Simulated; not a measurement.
**ThH2: a line through a two-coordinate scan**

Aim: follow the energy of ThH₂ (I4/mmm, No. 139; 3 atoms in the cell) along one coordinate, amplitude of mode 7 (1004 cm⁻¹), with the other held at equal normal strain along x and y = 1.33 %.

Program: an electronic-structure code. Level of theory: DFT PBE, scalar-relativistic, plane waves, PAW. These are calculated values, not measurements.

### Step 1. The starting structure

Symmetry: I4/mmm, No. 139, tetragonal system. The conventional cell has a = 4.066 Å, b = 4.066 Å, c = 4.916 Å, α = 90.00°, β = 90.00°, γ = 90.00°. Th (site symmetry 4/mmm) has 8 H at 2.38 Å as nearest neighbours. Around H (site symmetry -4m2) lie 4 Th at 2.38 Å.

Coordinates:

```
Th H
1.0
    -2.03280    2.03280    2.45788
     2.03280   -2.03280    2.45788
     2.03280    2.03280   -2.45788
Th H
1 2
Direct
  0.00000 0.00000 0.00000
  0.75000 0.25000 0.50000
  0.25000 0.75000 0.50000
```

This cell was relaxed beforehand with the same method: volume 13.54 Å³/atom, gap on the mesh none (metal).

### Step 2. The scan

The energy is mapped over a normal mode and a strain (zone-centre modes of the cell shown) (x along [1 0 0], y along [0 1 0], z along [0 0 1] of the conventional cell).

The axes are (1) amplitude of mode 7 (1004 cm⁻¹), largest displacement in the unstrained cell: 11 values from −0.20 Å; (2) equal normal strain along x and y: 7 values from −4.00 %.

Nothing else is relaxed (the pattern is fixed in fractional coordinates). Energies count from the relaxed high-symmetry cell. Points are written as (first, second).

The modes come from a phonon run on the reference cell, made beforehand.

The patterns, per unit of each coordinate (Å):

| atom | x1 | y1 | z1 |
| --- | --- | --- | --- |
| Th1 | 0.000 | 0.000 | 0.000 |
| H2 | 1.000 | 0.000 | 0.000 |
| H3 | -1.000 | 0.000 | 0.000 |

### Step 3. The run at (−0.20 Å, 1.33 %)

input.yaml

```yaml
crystal:
  lattice:
    - [-2.0598400204, 2.0598400204, 2.457883401]
    - [2.0598400204, -2.0598400204, 2.457883401]
    - [2.0598400204, 2.0598400204, -2.457883401]
  atoms:
    - { symbol: Th, position: [0.0, 0.0, 0.0] }
    - { symbol: H, position: [0.75, 0.2008068593, 0.4508068593] }
    - { symbol: H, position: [0.25, 0.7991931407, 0.5491931407] }
basis:
  ecutwfc: 420
kpoints:
  mp_grid: { grid: [14, 14, 14] }
hamiltonian:
  xc: pbe
scf:
  occupations: { method: gaussian, width: 0.15 }
output:
  forces: true
  stress: true
  eigenvalues: true
```

The run is started by

```
$ dft run input.yaml --threads 4 --pin off --max-ram 10240MiB --backend cpu --events-out ev --progress --plain --runs-dir out
```

Output:

```text
Warning: RAYON_NUM_THREADS=4 ignored (pool sized by the plan → 4); use --threads N
Engine: dft, x86_64-unknown-linux-gnu
Pseudopotentials: kind: paw
Pseudopotential: Th, paw, valence charge 12, recommended cutoff 420 eV (normal), Th.paw
Pseudopotential: H, paw, valence charge 1, recommended cutoff 420 eV (normal), H.paw
Functional definition: PBE
  parameter kappa = 0.804
  parameter beta = 0.06672455060314922
  exchange = pbe_x(kappa = kappa, mu = beta*pi^2/3)
  correlation = pbe_c(beta = beta)
Crystal: 3 atoms, lattice volume = 41.715 Å³
Basis set: ecut = 420 eV, 837 PW (Γ), exchange–correlation on 54×54×54 points (8 copies of the dense FFT grid, shifted against one another)
Bands: 11, of which v1, the nominal top of the filled ones, is band 7 counted from 1 (6 counted from 0)
Symmetry: 4 space group operations
Space group: C2/m (ITA 12), of the structure as read, at distance tolerance 3.5e-5 Å
k-points: 744 of 2744
Non-local potential: Th, projectors of the file, l = 0: 3, l = 1: 2, l = 2: 2, l = 3: 3
Non-local potential: H, projectors of the file, l = 0: 2, l = 1: 1
PAW form: soft (Blöchl's): semilocal exchange-correlation on the pseudo side does not see the compensation charge
PAW one-centre angular grid: Th, 590 points (default); XC on 64 Gauss nodes
PAW one-centre angular grid: H, 110 points (default); XC on 64 Gauss nodes
Initial density: superposition of atomic densities (neutral atoms: chi_scale 0, normalization atom), corrected by the library's trained network
Initial wavefunctions: pseudopotential atomic-orbital guess
Functional: x = pbe(κ = 0.804, μ = 0.2195149727645171), c = pbe(β = 0.06672455060314922)
SCF iter   1: F=—  HF=-13266.709238 eV  |F-HF|=—  |Δ(HF+E_count)|=         —  Δρ=3.34e-3  dr2=2.25e-3  ethr=1.77e-3  ⟨swp⟩=3.0  Hψ=34870  notcnv=0
preconditioner: auto → Kerker (q_TF=auto, 2.274 Å⁻¹)  [metal: Δε(μ)=0.006 eV  Ē_g=12.053 eV  σ=0.150 eV  W_gap=0.02  n_scr=12 (ndim 8)  ℏωp=19.9 eV  f_vac=0.000  D(μ)=1.07/eV (n_scr^D=12)]
SCF iter   2: F=—  HF=-13266.710296 eV  |F-HF|=—  |Δ(HF+E_count)|=   1.06e-3  Δρ=1.89e-3  dr2=7.46e-4  ethr=1.61e-5  ⟨swp⟩=2.3  Hψ=17679  notcnv=0
SCF iter   3: F=—  HF=-13266.710598 eV  |F-HF|=—  |Δ(HF+E_count)|=   3.02e-4  Δρ=1.98e-4  dr2=2.03e-5  ethr=5.33e-6  ⟨swp⟩=2.7  Hψ=13584  notcnv=0
SCF iter   4: F=—  HF=-13266.710599 eV  |F-HF|=—  |Δ(HF+E_count)|=   1.21e-6  Δρ=5.57e-5  dr2=1.17e-6  ethr=1.45e-7  ⟨swp⟩=2.6  Hψ=11400  notcnv=0
iter 5 did not close the SCF: its close was put off for the readings that it lacked (scf_convergence_deferred on its scf_iter line)
SCF iter   5: F=-13266.710599 eV  HF=-13266.710599 eV  |F-HF|=1.05e-8  |Δ(HF+E_count)|=   4.87e-8  Δρ=1.20e-5  dr2=5.54e-8  ethr=8.36e-9  ⟨swp⟩=2.0  Hψ=13143  notcnv=0
SCF iter   6: F=-13266.710599 eV  HF=-13266.710599 eV  |F-HF|=5.88e-10  |Δ(HF+E_count)|=   1.65e-8  Δρ=2.22e-6  dr2=2.88e-9  ethr=3.96e-10  ⟨swp⟩=3.8  Hψ=40104  notcnv=0
SCF 1 converged in 6 iterations: F = -13266.710599 eV  dr2 = 2.88e-9
SCF converged after 6 iterations
Free energy (F): -13266.710599 eV
Harris-Foulkes:  -13266.710599 eV  (|F-HF|=5.88e-10)
Internal energy: -13266.698392 eV  (E = F + TS)
E sigma→0 (E₀):  -13266.704495 eV
Entropy (-TS):   -0.012207 eV (-4.069 meV/atom)
Fermi energy:    12.607812 eV
--- Per-component energies (eV) ---
  E_band       = -33.312394
  E_kinetic    = 251.868217
  E_local      = -390.014612  (includes V_loc(G=0)·N_el)
  E_nonlocal   = 159.920793
  E_hartree    = 96.442196
  E_xc         = -407.115583
  E_vxc        = -201.130495  (∫ρ·V_xc dr)
  E_paw        = -12048.843751  (= ΣΔE_a)
  E_vpaw       = -46.838825  (= ΣTr[D̂ρ^β])
  E_aug_tail   = -0.002403  (compensation charges beyond the density's cutoff)
  E_ewald      = -928.953249
  E_smearing   = -0.012207  (= −TS)
  E_closure    = 0.000000  (closes the sum)
  Σ components = -13266.710599   (vs F -13266.710599, Δ=0.00e0)
--- Forces (eV/Å), atoms counted from 1 ---
  atom   1  Th     0.00000000     0.00000000     0.00000000
  atom   2  H      0.70727003     0.00000000    -0.23481893
  atom   3  H     -0.70727003     0.00000000     0.23481893
  max |Σ_I F_I| component: 0.00e0 eV/Å
--- Stress (GPa, compression-positive) ---
        1.177500      -0.000000      -5.434643
       -0.000000      -4.344500      -0.000000
       -5.434644      -0.000000      -0.472016
  P = ⅓ Tr σ = -1.2130 GPa (-12.130 kbar)
--- Band table (eV; the first three rows and the last of 744) ---
  k-point 0: bands = ["-27.4282", "-4.8038", "-4.7857", "-4.7292", "4.5469", "8.9987", "12.4118", "12.6190", "13.6401", "13.6639", "13.7630"]
  k-point 1: bands = ["-27.4233", "-4.8801", "-4.8036", "-4.7539", "4.7359", "8.8325", "12.5440", "12.7754", "13.3974", "13.5112", "13.9579"]
  k-point 2: bands = ["-27.4094", "-5.1045", "-4.8400", "-4.8130", "5.2637", "8.4478", "12.5760", "13.0377", "13.2257", "13.4308", "14.1820"]
  k-point 743: bands = ["-27.2834", "-5.9827", "-5.4385", "-5.4304", "5.9749", "9.8775", "9.9641", "13.8431", "13.9489", "13.9567", "14.8323"]
```

Run time: 3.5 s. Hardware: 4 threads of Intel Xeon Platinum 8488C (Sapphire Rapids), shared host; peak memory 0.68 GiB.

Energy on the map's scale: 152 meV.

### Step 4. Grid point (−0.16 Å, 1.33 %)

input.yaml: that of step 3 with these lines changed.

```diff
@@ -7,4 +7,4 @@
     - { symbol: Th, position: [0.0, 0.0, 0.0] }
-    - { symbol: H, position: [0.75, 0.2008068593, 0.4508068593] }
-    - { symbol: H, position: [0.25, 0.7991931407, 0.5491931407] }
+    - { symbol: H, position: [0.75, 0.2106454874, 0.4606454874] }
+    - { symbol: H, position: [0.25, 0.7893545126, 0.5393545126] }
 basis:
```

The run is started by

```
$ dft run input.yaml --threads 4 --pin off --max-ram 10240MiB --backend cpu --events-out ev --progress --plain --runs-dir out
```

Output:

```text
[... 32 lines left out ...]
SCF 1 converged in 6 iterations: F = -13266.761983 eV  dr2 = 2.87e-9
SCF converged after 6 iterations
Free energy (F): -13266.761983 eV
Harris-Foulkes:  -13266.761983 eV  (|F-HF|=5.35e-10)
Internal energy: -13266.749376 eV  (E = F + TS)
E sigma→0 (E₀):  -13266.755680 eV
Entropy (-TS):   -0.012607 eV (-4.202 meV/atom)
Fermi energy:    12.627031 eV
--- Per-component energies (eV) ---
  E_band       = -33.321066
  E_kinetic    = 251.679621
  E_local      = -389.279087  (includes V_loc(G=0)·N_el)
  E_nonlocal   = 159.904079
  E_hartree    = 96.140366
  E_xc         = -407.065933
  E_vxc        = -201.065484  (∫ρ·V_xc dr)
  E_paw        = -12048.839629  (= ΣΔE_a)
  E_vpaw       = -46.839086  (= ΣTr[D̂ρ^β])
  E_aug_tail   = -0.002403  (compensation charges beyond the density's cutoff)
  E_ewald      = -929.286388
  E_smearing   = -0.012607  (= −TS)
  E_closure    = 0.000000  (closes the sum)
  Σ components = -13266.761983   (vs F -13266.761983, Δ=0.00e0)
--- Forces (eV/Å), atoms counted from 1 ---
  atom   1  Th     0.00000000     0.00000000     0.00000000
  atom   2  H      0.56124361     0.00000000    -0.15006287
  atom   3  H     -0.56124361     0.00000000     0.15006287
  max |Σ_I F_I| component: 0.00e0 eV/Å
--- Stress (GPa, compression-positive) ---
       -0.216450      -0.000000      -4.300402
       -0.000000      -3.814935      -0.000000
       -4.300402      -0.000000      -1.013404
  P = ⅓ Tr σ = -1.6816 GPa (-16.816 kbar)
--- Band table (eV; the first three rows and the last of 744) ---
  k-point 0: bands = ["-27.4314", "-4.7971", "-4.7863", "-4.7324", "4.5524", "8.9894", "12.4848", "12.6209", "13.6423", "13.6578", "13.7518"]
  k-point 1: bands = ["-27.4265", "-4.8765", "-4.8009", "-4.7571", "4.7418", "8.8235", "12.6164", "12.7818", "13.3892", "13.5053", "13.9502"]
  k-point 2: bands = ["-27.4126", "-5.1013", "-4.8361", "-4.8166", "5.2718", "8.4379", "12.6284", "13.0377", "13.2380", "13.4211", "14.1755"]
  k-point 743: bands = ["-27.2869", "-5.9715", "-5.4361", "-5.4306", "5.9478", "9.8788", "9.9488", "13.8497", "13.9470", "13.9521", "14.8373"]
```

Wall time 3.3 s (4 threads of Intel Xeon Platinum 8488C (Sapphire Rapids), shared host); peak memory 0.68 GiB.

Energy on the map's scale: 100 meV.

### Step 5. The run at (−0.12 Å, 1.33 %)

input.yaml: that of step 4 with these lines changed.

```diff
@@ -7,4 +7,4 @@
     - { symbol: Th, position: [0.0, 0.0, 0.0] }
-    - { symbol: H, position: [0.75, 0.2106454874, 0.4606454874] }
-    - { symbol: H, position: [0.25, 0.7893545126, 0.5393545126] }
+    - { symbol: H, position: [0.75, 0.2204841156, 0.4704841156] }
+    - { symbol: H, position: [0.25, 0.7795158844, 0.5295158844] }
 basis:
@@ -21 +21,5 @@
   eigenvalues: true
+  write_density: true
+  write_potential: true
+  elf: true
+  volumetric_format: npy
```

The run is started by

```
$ dft run input.yaml --threads 4 --pin off --max-ram 10240MiB --backend cpu --events-out ev --progress --plain --runs-dir out
```

Output:

```text
Warning: RAYON_NUM_THREADS=4 ignored (pool sized by the plan → 4); use --threads N
[... 9 set-up lines as earlier in the session ...]
Crystal: 3 atoms, lattice volume = 41.715 Å³
Basis set: ecut = 420 eV, 837 PW (Γ), exchange–correlation on 54×54×54 points (8 copies of the dense FFT grid, shifted against one another)
Bands: 11, of which v1, the nominal top of the filled ones, is band 7 counted from 1 (6 counted from 0)
[... 2 set-up lines as earlier in the session ...]
k-points: 744 of 2744
[... 8 set-up lines as earlier in the session ...]
SCF iter   1: F=—  HF=-13266.800277 eV  |F-HF|=—  |Δ(HF+E_count)|=         —  Δρ=3.13e-3  dr2=1.64e-3  ethr=1.77e-3  ⟨swp⟩=3.0  Hψ=34838  notcnv=0
preconditioner: auto → Kerker (q_TF=auto, 2.274 Å⁻¹)  [metal: Δε(μ)=0.001 eV  Ē_g=12.055 eV  σ=0.150 eV  W_gap=0.00  n_scr=12 (ndim 8)  ℏωp=19.9 eV  f_vac=0.000  D(μ)=1.13/eV (n_scr^D=12)]
SCF iter   2: F=—  HF=-13266.801375 eV  |F-HF|=—  |Δ(HF+E_count)|=   1.10e-3  Δρ=1.77e-3  dr2=5.61e-4  ethr=1.17e-5  ⟨swp⟩=2.7  Hψ=19735  notcnv=0
SCF iter   3: F=—  HF=-13266.801691 eV  |F-HF|=—  |Δ(HF+E_count)|=   3.16e-4  Δρ=1.87e-4  dr2=1.97e-5  ethr=4.01e-6  ⟨swp⟩=2.6  Hψ=12492  notcnv=0
SCF iter   4: F=—  HF=-13266.801690 eV  |F-HF|=—  |Δ(HF+E_count)|=   1.22e-6  Δρ=5.54e-5  dr2=1.23e-6  ethr=1.41e-7  ⟨swp⟩=2.7  Hψ=11551  notcnv=0
iter 5 did not close the SCF: its close was put off for the readings that it lacked (scf_convergence_deferred on its scf_iter line)
SCF iter   5: F=-13266.801690 eV  HF=-13266.801690 eV  |F-HF|=1.27e-8  |Δ(HF+E_count)|=   4.46e-8  Δρ=1.31e-5  dr2=5.52e-8  ethr=8.77e-9  ⟨swp⟩=1.9  Hψ=12207  notcnv=0
SCF iter   6: F=-13266.801690 eV  HF=-13266.801690 eV  |F-HF|=6.18e-11  |Δ(HF+E_count)|=   1.81e-8  Δρ=2.47e-6  dr2=2.51e-9  ethr=3.94e-10  ⟨swp⟩=7.0  Hψ=57141  notcnv=0
SCF 1 converged in 6 iterations: F = -13266.801690 eV  dr2 = 2.51e-9
SCF converged after 6 iterations
Free energy (F): -13266.801690 eV
Harris-Foulkes:  -13266.801690 eV  (|F-HF|=6.18e-11)
Internal energy: -13266.788906 eV  (E = F + TS)
E sigma→0 (E₀):  -13266.795298 eV
Entropy (-TS):   -0.012784 eV (-4.261 meV/atom)
Fermi energy:    12.642325 eV
--- Per-component energies (eV) ---
  E_band       = -33.328227
  E_kinetic    = 251.533899
  E_local      = -388.712739  (includes V_loc(G=0)·N_el)
  E_nonlocal   = 159.895861
  E_hartree    = 95.906224
  E_xc         = -407.026344
  E_vxc        = -201.013646  (∫ρ·V_xc dr)
  E_paw        = -12048.838871  (= ΣΔE_a)
  E_vpaw       = -46.842152  (= ΣTr[D̂ρ^β])
  E_aug_tail   = -0.002399  (compensation charges beyond the density's cutoff)
  E_ewald      = -929.544537
  E_smearing   = -0.012784  (= −TS)
  E_closure    = -0.000000  (closes the sum)
  Σ components = -13266.801690   (vs F -13266.801690, Δ=0.00e0)
--- Forces (eV/Å), atoms counted from 1 ---
  atom   1  Th     0.00000000     0.00000000     0.00000000
  atom   2  H      0.41882852     0.00000000    -0.08433985
  atom   3  H     -0.41882852     0.00000000     0.08433985
  max |Σ_I F_I| component: 0.00e0 eV/Å
--- Stress (GPa, compression-positive) ---
       -1.333281      -0.000000      -3.198476
       -0.000000      -3.380964      -0.000000
       -3.198476      -0.000000      -1.420631
  P = ⅓ Tr σ = -2.0450 GPa (-20.450 kbar)
--- Band table (eV; the first three rows and the last of 744) ---
  k-point 0: bands = ["-27.4338", "-4.7923", "-4.7866", "-4.7346", "4.5565", "8.9822", "12.5441", "12.6222", "13.6442", "13.6531", "13.7430"]
  k-point 1: bands = ["-27.4289", "-4.8741", "-4.7988", "-4.7593", "4.7463", "8.8168", "12.6731", "12.7902", "13.3812", "13.5009", "13.9444"]
  k-point 2: bands = ["-27.4150", "-5.0990", "-4.8333", "-4.8192", "5.2779", "8.4304", "12.6705", "13.0371", "13.2493", "13.4128", "14.1705"]
  k-point 743: bands = ["-27.2896", "-5.9633", "-5.4338", "-5.4305", "5.9263", "9.8798", "9.9370", "13.8552", "13.9455", "13.9485", "14.8411"]
```

It took 4.5 s on 4 threads of Intel Xeon Platinum 8488C (Sapphire Rapids), shared host; peak memory 0.69 GiB.

Axes a, b and c in the maps are those of this run's conventional cell (a, b, c = 6.414, 4.120, 4.120 Å).

Density in a lattice plane of the grid's cell (edges 6.41 and 4.12 Å, at 0.000 of the third edge), which holds Th and H.

Values in e/Å³, 8 rows by 12 columns:
```
1.33 1.00 0.25 0.35 0.48 0.20 0.10 0.10 0.11 0.29 1.34 1.20
0.78 0.23 0.37 1.48 0.57 0.14 0.09 0.08 0.12 0.40 1.19 1.38
0.15 0.18 0.65 0.75 0.21 0.10 0.08 0.08 0.12 0.27 0.49 0.37
0.11 0.20 0.34 0.23 0.12 0.08 0.08 0.08 0.12 0.23 0.34 0.20
0.15 0.37 0.49 0.27 0.12 0.08 0.08 0.10 0.21 0.75 0.65 0.18
0.78 1.38 1.19 0.40 0.12 0.08 0.09 0.14 0.57 1.48 0.37 0.23
1.33 1.20 1.34 0.29 0.11 0.10 0.10 0.20 0.48 0.35 0.25 1.00
0.54 1.40 0.72 0.17 0.17 0.15 0.11 0.15 0.17 0.17 0.72 1.40
```
Columns run along the first of these edges and rows up along the second, over one cell in 12 and 8 even steps from the bottom left corner. Atoms in the plane (fractional): Th at (0.00, 0.00), H at (0.75, 0.28), H at (0.25, 0.72).

ELF in the same plane.

Values, 8 rows by 12 columns:
```
0.47 0.75 0.22 0.84 0.96 0.56 0.16 0.29 0.22 0.33 0.83 0.35
0.62 0.16 0.82 1.00 0.97 0.43 0.32 0.38 0.21 0.49 0.81 0.81
0.08 0.44 0.98 0.97 0.64 0.35 0.52 0.42 0.19 0.28 0.43 0.29
0.12 0.39 0.54 0.31 0.20 0.39 0.58 0.39 0.20 0.31 0.54 0.39
0.08 0.29 0.43 0.28 0.19 0.42 0.52 0.35 0.64 0.97 0.98 0.44
0.62 0.81 0.81 0.49 0.21 0.38 0.32 0.43 0.97 1.00 0.82 0.16
0.47 0.35 0.83 0.33 0.22 0.29 0.16 0.56 0.96 0.84 0.22 0.75
0.03 0.53 0.65 0.18 0.56 0.39 0.12 0.39 0.56 0.18 0.65 0.53
```
Columns run along the first of these edges and rows up along the second, over one cell in 12 and 8 even steps from the bottom left corner. Atoms in the plane (fractional): Th at (0.00, 0.00), H at (0.75, 0.28), H at (0.25, 0.72).

Both are smooth fields of the valence electrons: close to the nuclei they are not physical.

Outside the cores ELF peaks at 1.00 at H; 0.58 between the atoms, 2.3 Å from H.

That is 60 meV from the zero.

### Step 6. Changed: mp_grid.grid [7, 7, 7], dispersion d4

input.yaml: that of step 5 with these lines changed.

```diff
@@ -12,5 +12,6 @@
 kpoints:
-  mp_grid: { grid: [14, 14, 14] }
+  mp_grid: { grid: [7, 7, 7] }
 hamiltonian:
   xc: pbe
+  dispersion: d4
 scf:
@@ -19,7 +20,3 @@
   forces: true
+  eigenvalues: true
   stress: true
-  eigenvalues: true
-  write_density: true
-  write_potential: true
-  elf: true
-  volumetric_format: npy
```

The run is started by

```
$ dft run input.yaml --threads 4 --pin off --max-ram 10240MiB --backend cpu --events-out ev --progress --plain --runs-dir out
```

Output:

```text
Warning: RAYON_NUM_THREADS=4 ignored (pool sized by the plan → 4); use --threads N
[... 9 set-up lines as earlier in the session ...]
Crystal: 3 atoms, lattice volume = 41.715 Å³
Basis set: ecut = 420 eV, 837 PW (Γ), exchange–correlation on 54×54×54 points (8 copies of the dense FFT grid, shifted against one another)
Bands: 11, of which v1, the nominal top of the filled ones, is band 7 counted from 1 (6 counted from 0)
[... 2 set-up lines as earlier in the session ...]
k-points: 100 of 343
[... 8 set-up lines as earlier in the session ...]
SCF iter   1: F=—  HF=-13267.529609 eV  |F-HF|=—  |Δ(HF+E_count)|=         —  Δρ=3.19e-3  dr2=1.85e-3  ethr=1.77e-3  ⟨swp⟩=3.0  Hψ=4696  notcnv=0
preconditioner: auto → Kerker (q_TF=auto, 2.274 Å⁻¹)  [metal: Δε(μ)=0.007 eV  Ē_g=12.053 eV  σ=0.150 eV  W_gap=0.03  n_scr=12 (ndim 8)  ℏωp=19.9 eV  f_vac=0.000  D(μ)=1.19/eV (n_scr^D=12)]
SCF iter   2: F=—  HF=-13267.530686 eV  |F-HF|=—  |Δ(HF+E_count)|=   1.08e-3  Δρ=1.81e-3  dr2=6.59e-4  ethr=1.32e-5  ⟨swp⟩=2.7  Hψ=2576  notcnv=0
SCF iter   3: F=—  HF=-13267.530982 eV  |F-HF|=—  |Δ(HF+E_count)|=   2.96e-4  Δρ=2.12e-4  dr2=2.82e-5  ethr=4.71e-6  ⟨swp⟩=2.7  Hψ=1672  notcnv=0
SCF iter   4: F=—  HF=-13267.530979 eV  |F-HF|=—  |Δ(HF+E_count)|=   2.96e-6  Δρ=6.40e-5  dr2=1.29e-6  ethr=2.02e-7  ⟨swp⟩=2.6  Hψ=1449  notcnv=0
iter 5 did not close the SCF: its close was put off for the readings that it lacked (scf_convergence_deferred on its scf_iter line)
SCF iter   5: F=-13267.530979 eV  HF=-13267.530979 eV  |F-HF|=2.21e-8  |Δ(HF+E_count)|=   3.10e-8  Δρ=1.53e-5  dr2=6.46e-8  ethr=9.22e-9  ⟨swp⟩=2.1  Hψ=1801  notcnv=0
SCF iter   6: F=-13267.530979 eV  HF=-13267.530979 eV  |F-HF|=2.49e-10  |Δ(HF+E_count)|=   2.98e-8  Δρ=2.59e-6  dr2=2.32e-9  ethr=4.61e-10  ⟨swp⟩=3.8  Hψ=5152  notcnv=0
SCF 1 converged in 6 iterations: F = -13267.530979 eV  dr2 = 2.32e-9
SCF converged after 6 iterations
Free energy (F): -13267.530979 eV
Harris-Foulkes:  -13267.530979 eV  (|F-HF|=2.49e-10)
Internal energy: -13267.517470 eV  (E = F + TS)
E sigma→0 (E₀):  -13267.524225 eV
Entropy (-TS):   -0.013509 eV (-4.503 meV/atom)
Fermi energy:    12.602507 eV
--- Per-component energies (eV) ---
  E_band       = -33.368071
  E_kinetic    = 251.520193
  E_local      = -388.641549  (includes V_loc(G=0)·N_el)
  E_nonlocal   = 159.866634
  E_hartree    = 95.865753
  E_xc         = -407.029581
  E_vxc        = -201.016778  (∫ρ·V_xc dr)
  E_paw        = -12048.824561  (= ΣΔE_a)
  E_vpaw       = -46.826125  (= ΣTr[D̂ρ^β])
  E_aug_tail   = -0.002400  (compensation charges beyond the density's cutoff)
  E_ewald      = -929.544537
  E_disp       = -0.727423  (pairwise vdW)
  E_smearing   = -0.013509  (= −TS)
  E_closure    = -0.000000  (closes the sum)
  Σ components = -13267.530979   (vs F -13267.530979, Δ=0.00e0)
--- Forces (eV/Å), atoms counted from 1 ---
  atom   1  Th     0.00000000     0.00000000     0.00000000
  atom   2  H      0.41591173     0.00000000    -0.08301147
  atom   3  H     -0.41591173     0.00000000     0.08301147
  max |Σ_I F_I| component: 0.00e0 eV/Å
--- Stress (GPa, compression-positive) ---
       -3.987334      -0.000000      -3.151831
       -0.000000      -5.991564      -0.000000
       -3.151831      -0.000000      -3.940595
  P = ⅓ Tr σ = -4.6398 GPa (-46.398 kbar)
--- Band table (eV; the first three rows and the last of 100) ---
  k-point 0: bands = ["-27.4380", "-4.7971", "-4.7915", "-4.7356", "4.5551", "8.9790", "12.5431", "12.6215", "13.6406", "13.6496", "13.7396"]
  k-point 1: bands = ["-27.4193", "-5.1037", "-4.8349", "-4.8233", "5.2763", "8.4277", "12.6690", "13.0358", "13.2474", "13.4102", "14.1654"]
  k-point 2: bands = ["-27.3768", "-5.7035", "-5.0320", "-4.9051", "6.9282", "7.6401", "11.2263", "13.4804", "13.7472", "14.1006", "14.3382"]
  k-point 99: bands = ["-27.3407", "-6.0819", "-5.1339", "-5.0099", "6.4770", "9.0918", "12.2091", "12.5302", "13.6743", "13.8553", "14.6335"]
```

Wall time 0.69 s (4 threads of Intel Xeon Platinum 8488C (Sapphire Rapids), shared host); peak memory 0.41 GiB.

| run | ending | energy change | pressure (GPa) | gap (eV) | force (eV/Å) | cycles | time |
| --- | --- | --- | --- | --- | --- | --- | --- |
| step 5 | converged | 0 | -2.0 | 0.00 | 0.43 | 6 | 4.5 s |
| variant | converged | -243.1 meV/atom (offset of the dispersion model) | -4.6 | 0.00 | 0.42 | 6 | 0.69 s |

Changing the k-point mesh and dispersion term moves the energy by -243.1 meV/atom, and the pressure goes from -2.0 to -4.6 GPa.

(Continued in part 2 of 2.)
